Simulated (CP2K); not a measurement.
**PBE/TZV2P-MOLOPT-PBE-GTH (core potential) run of GeH2Cl2O (SMILES [OH][GeH]([Cl])[Cl])**

Aim: the energy change on altering one bond length of GeH2Cl2O at PBE/TZV2P-MOLOPT-PBE-GTH (core potential), from 2 runs. 

Program for the calculation: CP2K 2026.2.

### Step 1. The structure to begin with

GeH2Cl2O: 6 atoms, total charge 0, spin state singlet. As SMILES, `[OH][GeH]([Cl])[Cl]`. The shape is that of a PBE0-D4/def2-TZVP optimisation. This is one conformer, not always the lowest.

Bond lengths: O1–Ge2 1.752 Å, Ge2–Cl3 2.137 Å, Ge2–Cl4 2.137 Å, O1–H5 0.961 Å, Ge2–H6 1.521 Å. Angles: O1–Ge2–Cl3 109.7°, O1–Ge2–Cl4 109.7°, Cl3–Ge2–Cl4 106.8°, O1–Ge2–H6 108.2°, Cl3–Ge2–H6 111.2°, Cl4–Ge2–H6 111.3°, Ge2–O1–H5 113.6°.

### Step 2. A single-point energy at PBE/TZV2P-MOLOPT-PBE-GTH (core potential)

File molecule.inp:

```
&GLOBAL
  PROJECT_NAME molecule
  RUN_TYPE ENERGY
  PRINT_LEVEL MEDIUM
&END GLOBAL

&FORCE_EVAL
  METHOD QUICKSTEP
  &DFT
    BASIS_SET_FILE_NAME BASIS_MOLOPT_UZH
    POTENTIAL_FILE_NAME POTENTIAL_UZH
    &QS
      METHOD GPW
      EPS_DEFAULT 1.0E-10
    &END QS
    &MGRID
      CUTOFF 400
      REL_CUTOFF 50
      NGRIDS 4
    &END MGRID
    &POISSON
      PERIODIC NONE
      POISSON_SOLVER MULTIPOLE
    &END POISSON
    &SCF
      SCF_GUESS ATOMIC
      EPS_SCF 1.0E-06
      MAX_SCF 150
      ADDED_MOS 3
      &DIAGONALIZATION
        ALGORITHM STANDARD
      &END DIAGONALIZATION
      &MIXING
        METHOD BROYDEN_MIXING
        ALPHA 0.4
        NBUFFER 8
      &END MIXING
    &END SCF
    &XC
      &XC_FUNCTIONAL PBE
      &END XC_FUNCTIONAL
    &END XC
    &PRINT
      &MOMENTS
        PERIODIC F
        REFERENCE COM
        MAX_MOMENT 1
      &END MOMENTS
      &MO ON
        ENERGIES T
        OCCUPATION_NUMBERS T
        NDIGITS 6
        &EACH
          QS_SCF 0
        &END EACH
        ADD_LAST NUMERIC
      &END MO
      &HIRSHFELD OFF
      &END HIRSHFELD
    &END PRINT
  &END DFT
  &SUBSYS
    &CELL
      ABC 10.2 10 10.3
      PERIODIC NONE
    &END CELL
    &COORD
      O     -0.161000     1.291000    -0.614200
      Ge    -0.065400    -0.148800     0.378900
      Cl     1.948500    -0.862600     0.421700
      Cl    -1.252400    -1.700600    -0.487400
      H      0.126400     1.152000    -1.521000
      H     -0.554000     0.204900     1.775700
    &END COORD
    &TOPOLOGY
      &CENTER_COORDINATES
      &END CENTER_COORDINATES
    &END TOPOLOGY
    &KIND O
      BASIS_SET TZV2P-MOLOPT-PBE-GTH-q6
      POTENTIAL GTH-PBE-q6
    &END KIND
    &KIND Ge
      BASIS_SET TZV2P-MOLOPT-PBE-GTH-q4
      POTENTIAL GTH-PBE-q4
    &END KIND
    &KIND Cl
      BASIS_SET TZV2P-MOLOPT-PBE-GTH-q7
      POTENTIAL GTH-PBE-q7
    &END KIND
    &KIND H
      BASIS_SET TZV2P-MOLOPT-PBE-GTH-q1
      POTENTIAL GTH-PBE-q1
    &END KIND
  &END SUBSYS
&END FORCE_EVAL
```

Run with:

```
$ OMP_NUM_THREADS=1 cp2k.psmp molecule.inp > molecule.out
```

What it wrote:

```text
CP2K| version string:                                       CP2K version 2026.2
[...]
 GLOBAL| Method name                                                        CP2K
[...]
 GLOBAL| Run type                                                         ENERGY
[...]
 DFT| Spin restricted Kohn-Sham (RKS) calculation                            RKS
 DFT| Multiplicity                                                             1
[...]
 DFT| Charge                                                                   0
[...]
 FUNCTIONAL| PBE:
 QS| Method:                                                                 GPW
[...]
 QS| Density cutoff [a.u.]:                                                200.0
[...]
 QS| Relative density cutoff [a.u.]:                                        25.0
[...]
                             - Atoms:                                          6
[...]
                             - Spherical basis functions:                    144
[...]
 Number of electrons:                                                         26
[...]
     1 NoMix/Diag. 0.40E+00    1.2     1.19247907       -50.9981533707 -5.10E+01
[...]
    20 Broy./Diag. 0.40E+00    1.5     0.00000058       -51.1659513225 -6.46E-07
  *** SCF run converged in    20 steps ***
[...]
  Overlap energy of the core charge distribution:               0.00000109144059
  Self energy of the core charge distribution:               -120.10913588758687
  Core Hamiltonian energy:                                     30.26920806127361
  Hartree energy:                                              49.89300369091980
  Exchange-correlation energy:                                -11.21902827855260
  Total energy:                                               -51.16595132250548
[...]
                     Mulliken Population Analysis
 #  Atom  Element  Kind  Atomic population                           Net charge
       1     O        1          6.488139                             -0.488139
       2     Ge       2          2.845357                              1.154643
       3     Cl       3          7.344053                             -0.344053
       4     Cl       3          7.345061                             -0.345061
       5     H        4          0.877894                              0.122106
       6     H        4          1.099495                             -0.099495
 # Total charge                             26.000000                 -0.000000
[...]
  Dipole moment [Debye]
    X= -0.1527396E+00 Y=  0.5766379E+00 Z=  0.1399070E-01  Total=      0.5966878
 ENERGY| Total FORCE_EVAL ( QS ) energy [hartree]            -51.165951322505478
[...]
```

Wall time 30 s (1 thread of Arm Neoverse V1, shared host); peak memory 1.4 GiB.

### Step 3. The distorted shape

File molecule.xyz:

```xyz
6

O     -1.167923     1.647890    -0.635599
Ge    -1.072323     0.208090     0.357501
Cl     1.948500    -0.862600     0.421700
Cl    -2.259323    -1.343710    -0.508799
H     -0.880523     1.508890    -1.542399
H     -1.560923     0.561790     1.754301
```

File run.inp:

```
&FORCE_EVAL
  METHOD Quickstep
  &DFT
    BASIS_SET_FILE_NAME BASIS_MOLOPT_UZH
    POTENTIAL_FILE_NAME POTENTIAL_UZH
    CHARGE 0
    MULTIPLICITY 1
    ! Quickstep
    &QS
      METHOD GPW
      EPS_DEFAULT 1.0E-10
    &END
    &MGRID
      CUTOFF 400
      REL_CUTOFF 50
      NGRIDS 4
    &END
    &POISSON
      PERIODIC NONE
      POISSON_SOLVER MULTIPOLE
    &END
    ! SCF settings
    &SCF
      SCF_GUESS ATOMIC
      EPS_SCF 1.0E-06
      MAX_SCF 80
      ADDED_MOS 3
      &DIAGONALIZATION
        ALGORITHM STANDARD
      &END
      &MIXING
        METHOD BROYDEN_MIXING
        ALPHA 0.3
        NBUFFER 8
      &END
    &END
    ! functional
    &XC
      &XC_FUNCTIONAL PBE
      &END
    &END
    &PRINT
      &MOMENTS
        PERIODIC F
        REFERENCE COM
        MAX_MOMENT 1
      &END
      &MO ON
        ENERGIES T
        OCCUPATION_NUMBERS T
        NDIGITS 6
        &EACH
          QS_SCF 0
        &END
        ADD_LAST NUMERIC
      &END
      &HIRSHFELD OFF
      &END
    &END
  &END
  ! structure
  &SUBSYS
    &CELL
      ABC [angstrom] 11.2 10 10.3
      PERIODIC NONE
    &END
    &TOPOLOGY
      COORD_FILE_NAME molecule.xyz
      COORD_FILE_FORMAT XYZ
      &CENTER_COORDINATES
      &END
    &END
    &KIND O
      BASIS_SET TZV2P-MOLOPT-PBE-GTH-q6
      POTENTIAL GTH-PBE-q6
    &END
    &KIND Ge
      BASIS_SET TZV2P-MOLOPT-PBE-GTH-q4
      POTENTIAL GTH-PBE-q4
    &END
    &KIND Cl
      BASIS_SET TZV2P-MOLOPT-PBE-GTH-q7
      POTENTIAL GTH-PBE-q7
    &END
    &KIND H
      BASIS_SET TZV2P-MOLOPT-PBE-GTH-q1
      POTENTIAL GTH-PBE-q1
    &END
  &END
&END

&GLOBAL
  PROJECT_NAME run
  RUN_TYPE ENERGY
  PRINT_LEVEL MEDIUM
&END
```

Run with:

```
$ OMP_NUM_THREADS=1 cp2k.psmp -i run.inp -o run.out
```

What it wrote:

```text
CP2K| version string:                                       CP2K version 2026.2
[...]
 GLOBAL| Method name                                                        CP2K
[...]
 GLOBAL| Run type                                                         ENERGY
[...]
 DFT| Spin restricted Kohn-Sham (RKS) calculation                            RKS
 DFT| Multiplicity                                                             1
[...]
 DFT| Charge                                                                   0
[...]
 FUNCTIONAL| PBE:
 QS| Method:                                                                 GPW
[...]
 QS| Density cutoff [a.u.]:                                                200.0
[...]
 QS| Relative density cutoff [a.u.]:                                        25.0
[...]
                             - Atoms:                                          6
[...]
                             - Spherical basis functions:                    144
[...]
 Number of electrons:                                                         26
[...]
     1 NoMix/Diag. 0.30E+00    1.4     1.14184974       -50.8601570199 -5.09E+01
[...]
    23 Broy./Diag. 0.30E+00    1.8     0.00000040       -51.0840499815  3.80E-07
  *** SCF run converged in    23 steps ***
[...]
  Overlap energy of the core charge distribution:               0.00000107313321
  Self energy of the core charge distribution:               -120.10913588758687
  Core Hamiltonian energy:                                     30.00607159293528
  Hartree energy:                                              50.10597812592883
  Exchange-correlation energy:                                -11.08696488588260
  Total energy:                                               -51.08404998147217
[...]
                     Mulliken Population Analysis
 #  Atom  Element  Kind  Atomic population                           Net charge
       1     O        1          6.452007                             -0.452007
       2     Ge       2          2.949878                              1.050122
       3     Cl       3          7.379646                             -0.379646
       4     Cl       3          7.277399                             -0.277399
       5     H        4          0.861428                              0.138572
       6     H        4          1.079642                             -0.079642
 # Total charge                             26.000000                 -0.000000
[...]
  Dipole moment [Debye]
    X= -0.4365549E+01 Y=  0.1873022E+01 Z= -0.4493894E+00  Total=      4.7716012
 ENERGY| Total FORCE_EVAL ( QS ) energy [hartree]            -51.084049981472170
[...]
```

Wall time 41 s (1 thread of Arm Neoverse V1, shared host); peak memory 1.5 GiB.

### Step 4. Results

At PBE/TZV2P-MOLOPT-PBE-GTH (core potential):

```
                                                           quantity         value
                                          first shape: total energy  -51.16595 Eh
                                         first shape: dipole moment        0.60 D
                                           first shape: HOMO energy      -7.68 eV
                                           first shape: LUMO energy      -2.00 eV
                                         first shape: HOMO–LUMO gap       5.68 eV
                                      distorted shape: total energy  -51.08405 Eh
                                     distorted shape: dipole moment        4.77 D
                                       distorted shape: HOMO energy      -6.31 eV
                                       distorted shape: LUMO energy      -5.13 eV
                                     distorted shape: HOMO–LUMO gap       1.18 eV
energy change with the Ge2–Cl3 bond stretched from 2.137 to 3.206 Å      2.229 eV
```

With the Ge2–Cl3 bond stretched from 2.137 to 3.206 Å the energy rises by 2.23 eV (215 kJ/mol). The first shape isn't relaxed at this level, so the change isn't measured from a minimum. A restricted reference can't describe the breaking bond well at this length.
